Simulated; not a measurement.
# In2Au: from a guess to a relaxed structure, part 3 of 4

The task: take a trial cell of In2Au to zero force and stress.

DFT PBE, scalar-relativistic, plane waves, PAW.

## (5) Final relaxation

The end of the coarse run is made exact in the group found at a tolerance of 0.06 Å and reduced to its primitive cell.

input.yaml reads:

```yaml
crystal:
  lattice:
    - [5.593729121, 0.0, 0.0]
    - [0.0, 5.593729121, 0.0]
    - [0.0, 0.0, 2.9434684051]
  atoms:
    - { symbol: In, position: [0.0, 0.5, 0.0] }
    - { symbol: In, position: [0.5, 0.0, 0.0] }
    - { symbol: Au, position: [0.5, 0.5, 0.0] }
basis:
  ecutwfc: 420
kpoints:
  mp_grid: { grid: [8, 8, 16] }
hamiltonian:
  xc: pbe
scf:
  occupations: { method: gaussian, width: 0.1 }
output:
  forces: true
  stress: true
  eigenvalues: true
  write_density: true
  write_potential: true
  elf: true
  volumetric_format: npy
relax:
  adjacent_minimum: "off"
  f_tol: 0.01
  max_steps: 80
  cell: { stress_tol: 0.05 }
```

Launch:

```sh
$ dft run input.yaml --threads 1 --pin off --max-ram 2560MiB --backend cpu --events-out ev --progress --plain --runs-dir out
```

Output:

```text
Warning: RAYON_NUM_THREADS=1 ignored (pool sized by the plan → 1); use --threads N
Engine: dft, x86_64-unknown-linux-gnu
Pseudopotentials: kind: paw
Pseudopotential: In, paw, valence charge 13, recommended cutoff 420 eV (normal), In.paw
Pseudopotential: Au, paw, valence charge 19, recommended cutoff 420 eV (normal), Au.paw
Functional definition: PBE
  parameter kappa = 0.804
  parameter beta = 0.06672455060314922
  exchange = pbe_x(kappa = kappa, mu = beta*pi^2/3)
  correlation = pbe_c(beta = beta)
Crystal: 3 atoms, lattice volume = 92.101 Å³
Basis set: ecut = 420 eV, 1797 PW (Γ), exchange–correlation on 80×80×40 points (8 copies of the dense FFT grid, shifted against one another)
Bands: 27, of which v1, the nominal top of the filled ones, is band 23 counted from 1 (22 counted from 0)
Symmetry: 16 space group operations
Space group: P4/mmm (ITA 123), of the structure as read, at distance tolerance 4.5e-5 Å
k-points: 135 of 1024
Non-local potential: In, projectors of the file, l = 0: 2, l = 1: 2, l = 2: 2, l = 3: 2
Non-local potential: Au, projectors of the file, l = 0: 3, l = 1: 2, l = 2: 2, l = 3: 1
PAW form: soft (Blöchl's): semilocal exchange-correlation on the pseudo side does not see the compensation charge
PAW one-centre angular grid: In, 590 points (default); XC on 64 Gauss nodes
PAW one-centre angular grid: Au, 590 points (default); XC on 64 Gauss nodes
Initial density: superposition of atomic densities (neutral atoms: chi_scale 0, normalization atom), corrected by the library's trained network
Initial wavefunctions: pseudopotential atomic-orbital guess
Functional: x = pbe(κ = 0.804, μ = 0.2195149727645171), c = pbe(β = 0.06672455060314922)
SCF iter   1: F=—  HF=-24344.635534 eV  |F-HF|=—  |Δ(HF+E_count)|=         —  Δρ=1.80e-3  dr2=6.52e-3  ethr=1.77e-3  ⟨swp⟩=5.9  Hψ=14796  notcnv=0
preconditioner: auto → LDOS  [metal: Δε(μ)=0.017 eV  Ē_g=12.626 eV  σ=0.100 eV  W_gap=0.10  n_scr=22 (ndim 8)  ℏωp=23.5 eV  f_vac=0.106  D(μ)=1.34/eV (n_scr^D=8)  β→1.0]
SCF iter   2: F=—  HF=-24344.635375 eV  |F-HF|=—  |Δ(HF+E_count)|=   1.59e-4  Δρ=7.33e-4  dr2=4.86e-4  ethr=1.45e-5  ⟨swp⟩=2.0  Hψ=5886  notcnv=0
SCF iter   3: F=—  HF=-24344.635327 eV  |F-HF|=—  |Δ(HF+E_count)|=   4.79e-5  Δρ=2.75e-4  dr2=7.51e-5  ethr=1.08e-6  ⟨swp⟩=2.1  Hψ=6504  notcnv=0
SCF iter   4: F=—  HF=-24344.635298 eV  |F-HF|=—  |Δ(HF+E_count)|=   2.91e-5  Δρ=8.27e-5  dr2=7.25e-6  ethr=1.67e-7  ⟨swp⟩=2.0  Hψ=6508  notcnv=0
SCF iter   5: F=—  HF=-24344.635297 eV  |F-HF|=—  |Δ(HF+E_count)|=   1.21e-6  Δρ=2.04e-5  dr2=6.35e-7  ethr=1.61e-8  ⟨swp⟩=2.0  Hψ=6133  notcnv=0
SCF iter   6: F=-24344.635297 eV  HF=-24344.635297 eV  |F-HF|=3.51e-8  |Δ(HF+E_count)|=   8.64e-9  Δρ=7.08e-6  dr2=6.60e-8  ethr=2.22e-10  ⟨swp⟩=10.1  Hψ=26554  notcnv=0
SCF 1 converged in 6 iterations: F = -24344.635297 eV  dr2 = 6.60e-8
relax step   1: F+E_penalty+E_count = -24344.63529689 eV  Δ(F+E_penalty+E_count) = +0.000e0 eV  max|allowed force component| = 1.091e-28 eV/Å  Δτ_max = 0.0000 Å  P = +0.245 GPa  Ω = 92.101 Å³  (6 SCF iters, dr2 threshold 1.00e-7 eV, accepted)
Crystal: 3 atoms, lattice volume = 92.997 Å³
Basis set: ecut = 420 eV, 1807 PW (Γ), exchange–correlation on 80×80×40 points (8 copies of the dense FFT grid, shifted against one another)
Initial density: handed on by an earlier stage of this run
Initial wavefunctions: those handed on with the density
iter 1 solved again at ethr=3.13e-5 eV; its pass at ethr=3.10e-3 eV (dr2=1.41e-2 eV) is discarded
SCF iter   1: F=—  HF=-24344.665912 eV  |F-HF|=—  |Δ(HF+E_count)|=         —  Δρ=2.99e-3  dr2=1.40e-2  ethr=3.13e-5  ⟨swp⟩=1.3  Hψ=18638  notcnv=0
preconditioner: auto → LDOS  [metal: Δε(μ)=0.014 eV  Ē_g=12.621 eV  σ=0.100 eV  W_gap=0.08  n_scr=22 (ndim 8)  ℏωp=23.4 eV  f_vac=0.101  D(μ)=1.63/eV (n_scr^D=8)  β→1.0]
SCF iter   2: F=—  HF=-24344.662513 eV  |F-HF|=—  |Δ(HF+E_count)|=   3.40e-3  Δρ=6.75e-4  dr2=4.96e-4  ethr=3.10e-5  ⟨swp⟩=2.0  Hψ=4412  notcnv=0
SCF iter   3: F=—  HF=-24344.662563 eV  |F-HF|=—  |Δ(HF+E_count)|=   4.97e-5  Δρ=3.33e-4  dr2=7.01e-5  ethr=1.10e-6  ⟨swp⟩=2.0  Hψ=6573  notcnv=0
SCF iter   4: F=—  HF=-24344.662516 eV  |F-HF|=—  |Δ(HF+E_count)|=   4.67e-5  Δρ=1.02e-4  dr2=8.30e-6  ethr=1.56e-7  ⟨swp⟩=2.0  Hψ=6539  notcnv=0
SCF iter   5: F=—  HF=-24344.662515 eV  |F-HF|=—  |Δ(HF+E_count)|=   1.36e-6  Δρ=2.21e-5  dr2=3.60e-7  ethr=1.84e-8  ⟨swp⟩=2.0  Hψ=6126  notcnv=0
SCF iter   6: F=-24344.662515 eV  HF=-24344.662515 eV  |F-HF|=1.49e-8  |Δ(HF+E_count)|=   2.88e-7  Δρ=4.61e-6  dr2=1.81e-8  ethr=6.67e-10  ⟨swp⟩=10.0  Hψ=25679  notcnv=0
SCF 2 converged in 6 iterations: F = -24344.662515 eV  dr2 = 1.81e-8
relax step   2: F+E_penalty+E_count = -24344.66251509 eV  Δ(F+E_penalty+E_count) = -2.722e-2 eV  max|allowed force component| = 9.230e-29 eV/Å  Δτ_max = 0.0000 Å  P = -0.126 GPa  Ω = 92.997 Å³  energy of the carried Pulay correction = -1.744e-4 eV  (6 SCF iters, dr2 threshold 3.00e-7 eV, accepted)
Crystal: 3 atoms, lattice volume = 91.032 Å³
Basis set: ecut = 420 eV, 1767 PW (Γ), exchange–correlation on 80×80×40 points (8 copies of the dense FFT grid, shifted against one another)
iter 1 solved again at ethr=2.29e-5 eV; its pass at ethr=3.10e-3 eV (dr2=1.03e-2 eV) is discarded
SCF iter   1: F=—  HF=-24344.677119 eV  |F-HF|=—  |Δ(HF+E_count)|=         —  Δρ=3.70e-3  dr2=1.03e-2  ethr=2.29e-5  ⟨swp⟩=2.5  Hψ=20792  notcnv=0
preconditioner: auto → LDOS  [metal: Δε(μ)=0.017 eV  Ē_g=12.714 eV  σ=0.100 eV  W_gap=0.10  n_scr=22 (ndim 8)  ℏωp=23.7 eV  f_vac=0.091  D(μ)=1.79/eV (n_scr^D=8)  β→1.0]
SCF iter   2: F=—  HF=-24344.675603 eV  |F-HF|=—  |Δ(HF+E_count)|=   1.52e-3  Δρ=2.14e-3  dr2=4.16e-3  ethr=2.29e-5  ⟨swp⟩=2.0  Hψ=6570  notcnv=0
SCF iter   3: F=—  HF=-24344.674809 eV  |F-HF|=—  |Δ(HF+E_count)|=   7.93e-4  Δρ=5.97e-4  dr2=2.95e-4  ethr=9.25e-6  ⟨swp⟩=2.0  Hψ=6533  notcnv=0
SCF iter   4: F=—  HF=-24344.674751 eV  |F-HF|=—  |Δ(HF+E_count)|=   5.88e-5  Δρ=1.35e-4  dr2=1.65e-5  ethr=6.55e-7  ⟨swp⟩=2.0  Hψ=6516  notcnv=0
SCF iter   5: F=—  HF=-24344.674759 eV  |F-HF|=—  |Δ(HF+E_count)|=   8.15e-6  Δρ=3.70e-5  dr2=1.28e-6  ethr=3.66e-8  ⟨swp⟩=2.1  Hψ=5747  notcnv=0
SCF iter   6: F=-24344.674759 eV  HF=-24344.674759 eV  |F-HF|=1.93e-8  |Δ(HF+E_count)|=   2.83e-7  Δρ=1.09e-5  dr2=8.54e-8  ethr=6.67e-10  ⟨swp⟩=10.9  Hψ=28843  notcnv=0
SCF 3 converged in 6 iterations: F = -24344.674759 eV  dr2 = 8.54e-8
  Residual-converged pass: ⟨swp⟩=1.1  Hψ=4193  notcnv=0  max |occ|·‖R‖ = 7.1e-9 eV (tolerance 1.0e-8 eV)  dr2=8.54e-8  dr2_onsite=1.53e-8  max |Δocc| = 6.6e-10
relax step   3: F+E_penalty+E_count = -24344.67475896 eV  Δ(F+E_penalty+E_count) = -1.224e-2 eV  max|allowed force component| = 1.288e-29 eV/Å  Δτ_max = 0.0000 Å  P = +1.009 GPa  Ω = 91.032 Å³  energy of the carried Pulay correction = +3.554e-4 eV  (6 SCF iters, dr2 threshold 3.00e-7 eV, accepted)
Crystal: 3 atoms, lattice volume = 93.265 Å³
iter 1 solved again at ethr=4.26e-5 eV; its pass at ethr=3.10e-3 eV (dr2=1.92e-2 eV) is discarded
SCF iter   1: F=—  HF=-24344.688212 eV  |F-HF|=—  |Δ(HF+E_count)|=         —  Δρ=2.76e-3  dr2=1.93e-2  ethr=4.26e-5  ⟨swp⟩=1.0  Hψ=20127  notcnv=0
preconditioner: auto → LDOS  [metal: Δε(μ)=0.043 eV  Ē_g=12.655 eV  σ=0.100 eV  W_gap=0.23  n_scr=22 (ndim 8)  ℏωp=23.4 eV  f_vac=0.098  D(μ)=1.76/eV (n_scr^D=8)  β→1.0]
SCF iter   2: F=—  HF=-24344.683654 eV  |F-HF|=—  |Δ(HF+E_count)|=   4.56e-3  Δρ=1.22e-3  dr2=1.20e-3  ethr=4.26e-5  ⟨swp⟩=2.0  Hψ=4597  notcnv=0
SCF iter   3: F=—  HF=-24344.683654 eV  |F-HF|=—  |Δ(HF+E_count)|=   7.79e-8  Δρ=1.02e-3  dr2=1.01e-3  ethr=2.68e-6  ⟨swp⟩=2.0  Hψ=6704  notcnv=0
SCF iter   4: F=—  HF=-24344.683395 eV  |F-HF|=—  |Δ(HF+E_count)|=   2.59e-4  Δρ=1.11e-4  dr2=8.23e-6  ethr=2.25e-6  ⟨swp⟩=2.0  Hψ=6508  notcnv=0
SCF iter   5: F=—  HF=-24344.683417 eV  |F-HF|=—  |Δ(HF+E_count)|=   2.20e-5  Δρ=2.48e-5  dr2=3.73e-7  ethr=1.83e-8  ⟨swp⟩=2.0  Hψ=6706  notcnv=0
SCF iter   6: F=-24344.683417 eV  HF=-24344.683417 eV  |F-HF|=7.31e-8  |Δ(HF+E_count)|=   3.24e-7  Δρ=1.16e-5  dr2=9.92e-8  ethr=6.67e-10  ⟨swp⟩=10.0  Hψ=27196  notcnv=0
SCF 4 converged in 6 iterations: F = -24344.683417 eV  dr2 = 9.92e-8
relax step   4: F+E_penalty+E_count = -24344.68341694 eV  Δ(F+E_penalty+E_count) = -8.658e-3 eV  max|allowed force component| = 5.614e-29 eV/Å  Δτ_max = 0.0000 Å  P = +0.227 GPa  Ω = 93.265 Å³  energy of the carried Pulay correction = -1.551e-4 eV  (6 SCF iters, dr2 threshold 3.00e-7 eV, accepted)
Crystal: 3 atoms, lattice volume = 93.908 Å³
Basis set: ecut = 420 eV, 1815 PW (Γ), exchange–correlation on 80×80×40 points (8 copies of the dense FFT grid, shifted against one another)
iter 1 solved again at ethr=1.76e-6 eV; its pass at ethr=3.10e-3 eV (dr2=7.93e-4 eV) is discarded
SCF iter   1: F=—  HF=-24344.683675 eV  |F-HF|=—  |Δ(HF+E_count)|=         —  Δρ=7.84e-4  dr2=8.23e-4  ethr=1.76e-6  ⟨swp⟩=2.0  Hψ=18401  notcnv=0
preconditioner: auto → LDOS  [metal: Δε(μ)=0.014 eV  Ē_g=12.611 eV  σ=0.100 eV  W_gap=0.08  n_scr=22 (ndim 8)  ℏωp=23.3 eV  f_vac=0.100  D(μ)=1.77/eV (n_scr^D=8)  β→1.0]
SCF iter   2: F=—  HF=-24344.683560 eV  |F-HF|=—  |Δ(HF+E_count)|=   1.15e-4  Δρ=5.82e-4  dr2=3.05e-4  ethr=1.76e-6  ⟨swp⟩=2.0  Hψ=6563  notcnv=0
SCF iter   3: F=—  HF=-24344.683492 eV  |F-HF|=—  |Δ(HF+E_count)|=   6.73e-5  Δρ=1.34e-4  dr2=1.80e-5  ethr=6.77e-7  ⟨swp⟩=2.0  Hψ=6526  notcnv=0
SCF iter   4: F=—  HF=-24344.683488 eV  |F-HF|=—  |Δ(HF+E_count)|=   4.31e-6  Δρ=2.61e-5  dr2=5.55e-7  ethr=3.99e-8  ⟨swp⟩=2.0  Hψ=4525  notcnv=0
SCF iter   5: F=-24344.683489 eV  HF=-24344.683489 eV  |F-HF|=1.93e-8  |Δ(HF+E_count)|=   3.99e-7  Δρ=7.85e-6  dr2=5.00e-8  ethr=4.85e-10  ⟨swp⟩=9.7  Hψ=27042  notcnv=0
SCF 5 converged in 5 iterations: F = -24344.683489 eV  dr2 = 5.00e-8
relax step   5: F+E_penalty+E_count = -24344.68348852 eV  Δ(F+E_penalty+E_count) = -7.158e-5 eV  max|allowed force component| = 1.348e-29 eV/Å  Δτ_max = 0.0000 Å  P = -0.116 GPa  Ω = 93.908 Å³  energy of the carried Pulay correction = -3.150e-4 eV  (5 SCF iters, dr2 threshold 2.18e-7 eV, accepted)
Crystal: 3 atoms, lattice volume = 93.688 Å³
Basis set: ecut = 420 eV, 1823 PW (Γ), exchange–correlation on 80×80×40 points (8 copies of the dense FFT grid, shifted against one another)
iter 1 solved again at ethr=2.25e-7 eV; its pass at ethr=3.10e-3 eV (dr2=1.01e-4 eV) is discarded
SCF iter   1: F=—  HF=-24344.683773 eV  |F-HF|=—  |Δ(HF+E_count)|=         —  Δρ=3.47e-4  dr2=1.27e-4  ethr=2.25e-7  ⟨swp⟩=3.4  Hψ=19378  notcnv=0
preconditioner: auto → LDOS  [metal: Δε(μ)=0.022 eV  Ē_g=12.620 eV  σ=0.100 eV  W_gap=0.12  n_scr=22 (ndim 8)  ℏωp=23.3 eV  f_vac=0.099  D(μ)=1.78/eV (n_scr^D=8)  β→1.0]
SCF iter   2: F=—  HF=-24344.683759 eV  |F-HF|=—  |Δ(HF+E_count)|=   1.47e-5  Δρ=2.39e-4  dr2=5.34e-5  ethr=2.25e-7  ⟨swp⟩=2.0  Hψ=6568  notcnv=0
SCF iter   3: F=—  HF=-24344.683746 eV  |F-HF|=—  |Δ(HF+E_count)|=   1.29e-5  Δρ=6.36e-5  dr2=3.54e-6  ethr=1.19e-7  ⟨swp⟩=2.0  Hψ=6530  notcnv=0
SCF iter   4: F=—  HF=-24344.683745 eV  |F-HF|=—  |Δ(HF+E_count)|=   2.17e-7  Δρ=1.37e-5  dr2=1.71e-7  ethr=7.87e-9  ⟨swp⟩=2.3  Hψ=6466  notcnv=0
SCF iter   5: F=-24344.683746 eV  HF=-24344.683746 eV  |F-HF|=4.71e-9  |Δ(HF+E_count)|=   1.19e-7  Δρ=4.22e-6  dr2=1.45e-8  ethr=1.76e-10  ⟨swp⟩=9.1  Hψ=24845  notcnv=0
SCF 6 converged in 5 iterations: F = -24344.683746 eV  dr2 = 1.45e-8
relax step   6: F+E_penalty+E_count = -24344.68374553 eV  Δ(F+E_penalty+E_count) = -2.570e-4 eV  max|allowed force component| = 8.204e-29 eV/Å  Δτ_max = 0.0000 Å  P = +0.017 GPa  Ω = 93.688 Å³  energy of the carried Pulay correction = -2.582e-4 eV  (5 SCF iters, dr2 threshold 7.92e-8 eV, accepted)
Basis set: ecut = 420 eV, 1823 PW (Γ), exchange–correlation on 80×80×48 points (8 copies of the dense FFT grid, shifted against one another)
Initial wavefunctions: pseudopotential atomic-orbital guess (no wavefunctions were taken with the density)
iter 1 solved again at ethr=8.54e-8 eV; its pass at ethr=3.10e-3 eV (dr2=3.84e-5 eV) is discarded
SCF iter   1: F=—  HF=-24344.682475 eV  |F-HF|=—  |Δ(HF+E_count)|=         —  Δρ=3.87e-4  dr2=4.01e-6  ethr=8.54e-8  ⟨swp⟩=3.4  Hψ=25411  notcnv=0
preconditioner: auto → LDOS  [metal: Δε(μ)=0.022 eV  Ē_g=12.621 eV  σ=0.100 eV  W_gap=0.12  n_scr=22 (ndim 8)  ℏωp=23.3 eV  f_vac=0.098  D(μ)=1.78/eV (n_scr^D=8)  β→1.0]
SCF iter   2: F=—  HF=-24344.683837 eV  |F-HF|=—  |Δ(HF+E_count)|=   1.36e-3  Δρ=1.26e-5  dr2=1.26e-7  ethr=8.92e-9  ⟨swp⟩=2.1  Hψ=4908  notcnv=0
SCF iter   3: F=—  HF=-24344.683837 eV  |F-HF|=—  |Δ(HF+E_count)|=   7.74e-9  Δρ=6.16e-6  dr2=3.57e-8  ethr=2.81e-10  ⟨swp⟩=2.0  Hψ=6163  notcnv=0
SCF iter   4: F=—  HF=-24344.683837 eV  |F-HF|=—  |Δ(HF+E_count)|=   1.05e-8  Δρ=1.67e-6  dr2=4.15e-9  ethr=7.93e-11  ⟨swp⟩=2.0  Hψ=6139  notcnv=0
SCF iter   5: F=—  HF=-24344.683837 eV  |F-HF|=—  |Δ(HF+E_count)|=  5.68e-10  Δρ=6.43e-7  dr2=7.34e-10  ethr=9.22e-12  ⟨swp⟩=2.7  Hψ=6177  notcnv=0
SCF iter   6: F=—  HF=-24344.683837 eV  |F-HF|=—  |Δ(HF+E_count)|=  1.46e-10  Δρ=1.55e-7  dr2=4.22e-11  ethr=1.63e-12  ⟨swp⟩=2.0  Hψ=4781  notcnv=0
SCF iter   7: F=-24344.683837 eV  HF=-24344.683837 eV  |F-HF|=3.64e-12  |Δ(HF+E_count)|=    0.00e0  Δρ=6.68e-8  dr2=4.27e-12  ethr=1.00e-12  ⟨swp⟩=6.0  Hψ=16695  notcnv=0
SCF 7 converged in 7 iterations: F = -24344.683837 eV  dr2 = 4.27e-12
relax step   7: F+E_penalty+E_count = -24344.68383675 eV  Δ(F+E_penalty+E_count) = -9.122e-5 eV  max|allowed force component| = 5.709e-29 eV/Å  Δτ_max = 0.0000 Å  P = +0.018 GPa  Ω = 93.688 Å³  stress off target by 2.25e-2 GPa  SCF on the basis re-selected at this cell (its energy is not comparable with the rows above)  (7 SCF iters)
basis re-selected at this cell: Δ(F+E_penalty+E_count) = -9.122e-5 eV, ΔP = +0.001 GPa vs the last step (what re-selecting the basis moved, of the pressure what is left beyond the Pulay correction that the steps carried, after the strain that the cell walked since its last selection, with what the two solves' SCF thresholds leave and, on support functions, any second-order correction that the steps lacked; it is no measure of the basis error at this ecutwfc). The dense FFT grid was sized anew with the basis: this SCF ran on 40×40×24 points, the steps before it on 40×40×20, so part of this shift can come from that change (see relax.cell in the input reference). This SCF's stress stands 2.25e-2 GPa from its target on what of the cell is left free (relax.cell.stress_tol is 5.00e-2 GPa) and its largest allowed force component is 5.71e-29 eV/Å (relax.f_tol is 1.00e-2 eV/Å): within both
SCF converged after 7 iterations
Free energy (F): -24344.683837 eV
Harris-Foulkes:  -24344.683837 eV  (|F-HF|=3.64e-12)
Internal energy: -24344.674951 eV  (E = F + TS)
E sigma→0 (E₀):  -24344.679394 eV
Entropy (-TS):   -0.008886 eV (-2.962 meV/atom)
Fermi energy:    8.561921 eV
--- Per-component energies (eV) ---
  E_band       = -531.149546
  E_kinetic    = 1086.163994
  E_local      = -5986.714248  (includes V_loc(G=0)·N_el)
  E_nonlocal   = 804.996261
  E_hartree    = 2498.924594
  E_xc         = -658.604284
  E_vxc        = -473.221767  (∫ρ·V_xc dr)
  E_paw        = -18011.122143  (= ΣΔE_a)
  E_vpaw       = -960.224298  (= ΣTr[D̂ρ^β])
  E_aug_tail   = 0.001449  (compensation charges beyond the density's cutoff)
  E_ewald      = -4078.320573
  E_smearing   = -0.008886  (= −TS)
  E_closure    = 0.000000  (closes the sum)
  Σ components = -24344.683837   (vs F -24344.683837, Δ=0.00e0)
--- Forces (eV/Å), atoms counted from 1 ---
  atom   1  In     0.00000000    -0.00000000     0.00000000
  atom   2  In     0.00000000     0.00000000    -0.00000000
  atom   3  Au     0.00000000     0.00000000    -0.00000000
  max |Σ_I F_I| component: 1.59e-28 eV/Å
--- Stress (GPa, compression-positive) ---
        0.022538       0.000000       0.000000
        0.000000       0.022538       0.000000
        0.000000       0.000000       0.008240
  P = ⅓ Tr σ = 0.0178 GPa (0.178 kbar)
--- Band table (eV; the first three rows and the last of 135) ---
  k-point 0: bands = ["-97.0704", "-48.5965", "-48.5965", "-48.3140", "-6.4087", "-6.3656", "-6.2292", "-6.1850", "-6.1718", "-6.0354", "-6.0354", "-6.0096", "-5.9542", "-5.9542", "0.1948", "2.1575", "3.6688", "4.2331", "5.0780", "5.0780", "6.6349", "6.7808", "6.7808", "8.6266", "11.1601", "11.1601", "13.7382"]
  k-point 1: bands = ["-97.0704", "-48.5963", "-48.5963", "-48.3155", "-6.3923", "-6.3481", "-6.2276", "-6.1838", "-6.1709", "-6.0425", "-6.0425", "-6.0090", "-5.9616", "-5.9616", "0.2528", "2.1945", "3.7319", "4.2393", "5.0204", "5.0204", "6.6526", "6.8740", "6.8740", "8.6619", "11.2300", "11.2300", "13.7706"]
  k-point 2: bands = ["-97.0703", "-48.5960", "-48.5960", "-48.3195", "-6.3460", "-6.2981", "-6.2229", "-6.1804", "-6.1682", "-6.0629", "-6.0629", "-6.0073", "-5.9825", "-5.9825", "0.4257", "2.3036", "3.9157", "4.2570", "4.8762", "4.8762", "6.7079", "7.1257", "7.1257", "8.7697", "11.4346", "11.4346", "13.5603"]
  k-point 134: bands = ["-97.0695", "-48.5940", "-48.5940", "-48.3510", "-6.2370", "-6.1930", "-6.1627", "-6.1132", "-6.1132", "-6.1110", "-6.0791", "-6.0791", "-5.8929", "-5.8929", "3.6944", "3.7742", "3.7742", "3.8361", "4.0873", "5.5651", "5.5651", "7.7734", "8.3538", "8.3538", "9.6340", "9.8001", "12.2790"]
--- Relaxed structure (6 steps of the walk, 6 accepted, 1 SCFs on fresh bases) ---
  F+E_penalty+E_count = -24344.68383675 eV   max|allowed force component| = 5.709e-29 eV/Å   (the final SCF, on the basis selected at the relaxed cell)
  cell:  # Å, volume = 93.6876 Å³
    - [5.452132618608761, 1.192773113397895e-34, 0.0]
    - [5.963865566989474e-34, 5.452132618608761, 0.0]
    - [0.0, 0.0, 3.151732299742598]
  atoms:
    - { symbol: In, position: [2.035324623858224e-35, 0.49999999999999994, 0.0] }
    - { symbol: In, position: [0.49999999999999994, -9.86280654733061e-36, 0.0] }
    - { symbol: Au, position: [0.49999999999999994, 0.49999999999999994, 0.0] }
```

Run time: 75 s. Hardware: 1 thread of Intel Xeon Platinum 8559C (Emerald Rapids), shared host; peak memory 0.62 GiB.

Relaxation path:

```csv
step,E - E(step 1) (eV/cell),largest force component (eV/Å),pressure (GPa),volume (Å³)
1,0.0000,0.0000,0.24,92.10
2,-0.0272,0.0000,-0.13,93.00
3,-0.0395,0.0000,1.01,91.03
4,-0.0481,0.0000,0.23,93.26
5,-0.0482,0.0000,-0.12,93.91
6,-0.0484,0.0000,0.02,93.69
7,-0.0485,0.0000,0.02,93.69
```

Step 1 is the start. Step 7 repeats the geometry before it on a plane-wave basis chosen anew for that cell, so its energy need not be comparable with the rows above.

|  | before | after | change |
| --- | --- | --- | --- |
| a (Å) | 5.594 | 5.452 | -2.5 % |
| b (Å) | 5.594 | 5.452 | -2.5 % |
| c (Å) | 2.943 | 3.152 | +7.1 % |
| volume (Å³/atom) | 30.70 | 31.23 | +1.7 % |
| shortest distance (Å) | 2.797 | 2.726 | -2.5 % |
| space group (0.01 Å) | P4/mmm | P4/mmm | same |

Forces and stress were held to the start's 16 operations: a distortion of lower symmetry was not tested.

Density in a lattice plane of the grid's cell (edges 5.45 and 5.45 Å, at 0.000 of the third edge), which holds In and Au.

Values in e/Å³, 12 rows by 12 columns:
```
 0.02  0.02  0.04  0.10  0.49  2.84  5.92  2.84  0.49  0.10  0.04  0.02
 0.04  0.04  0.05  0.08  0.20  0.54  0.88  0.54  0.20  0.08  0.05  0.04
 0.12  0.10  0.08  0.09  0.16  0.28  0.35  0.28  0.16  0.09  0.08  0.10
 0.82  0.49  0.20  0.16  0.31  0.86  1.48  0.86  0.31  0.16  0.20  0.49
 5.90  2.84  0.54  0.28  0.86  4.76  8.31  4.76  0.86  0.28  0.54  2.84
12.97  5.92  0.88  0.35  1.48  8.31 15.04  8.31  1.48  0.35  0.88  5.92
 5.90  2.84  0.54  0.28  0.86  4.76  8.31  4.76  0.86  0.28  0.54  2.84
 0.82  0.49  0.20  0.16  0.31  0.86  1.48  0.86  0.31  0.16  0.20  0.49
 0.12  0.10  0.08  0.09  0.16  0.28  0.35  0.28  0.16  0.09  0.08  0.10
 0.04  0.04  0.05  0.08  0.20  0.54  0.88  0.54  0.20  0.08  0.05  0.04
 0.02  0.02  0.04  0.10  0.49  2.84  5.92  2.84  0.49  0.10  0.04  0.02
 0.02  0.02  0.04  0.12  0.82  5.90 12.97  5.90  0.82  0.12  0.04  0.02
```
Columns run along the first of these edges and rows up along the second, over one cell in 12 and 12 even steps from the bottom left corner. Atoms in the plane (fractional): In at (0.00, 0.50), In at (0.50, 1.00), Au at (0.50, 0.50).

ELF in the same plane.

Values, 12 rows by 12 columns:
```
0.08 0.09 0.16 0.26 0.27 0.18 0.05 0.18 0.27 0.26 0.16 0.09
0.18 0.16 0.16 0.24 0.26 0.26 0.26 0.26 0.26 0.24 0.16 0.16
0.25 0.26 0.24 0.26 0.31 0.32 0.31 0.32 0.31 0.26 0.24 0.26
0.29 0.27 0.26 0.31 0.30 0.34 0.38 0.34 0.30 0.31 0.26 0.27
0.06 0.18 0.26 0.32 0.34 0.53 0.60 0.53 0.34 0.32 0.26 0.18
0.00 0.05 0.26 0.31 0.38 0.60 0.80 0.60 0.38 0.31 0.26 0.05
0.06 0.18 0.26 0.32 0.34 0.53 0.60 0.53 0.34 0.32 0.26 0.18
0.29 0.27 0.26 0.31 0.30 0.34 0.38 0.34 0.30 0.31 0.26 0.27
0.25 0.26 0.24 0.26 0.31 0.32 0.31 0.32 0.31 0.26 0.24 0.26
0.18 0.16 0.16 0.24 0.26 0.26 0.26 0.26 0.26 0.24 0.16 0.16
0.08 0.09 0.16 0.26 0.27 0.18 0.05 0.18 0.27 0.26 0.16 0.09
0.06 0.08 0.18 0.25 0.29 0.06 0.00 0.06 0.29 0.25 0.18 0.08
```
Columns run along the first of these edges and rows up along the second, over one cell in 12 and 12 even steps from the bottom left corner. Atoms in the plane (fractional): In at (0.00, 0.50), In at (0.50, 1.00), Au at (0.50, 0.50).

Both are smooth fields of the valence electrons: close to the nuclei they are not physical.

[end of part 3 of 4]
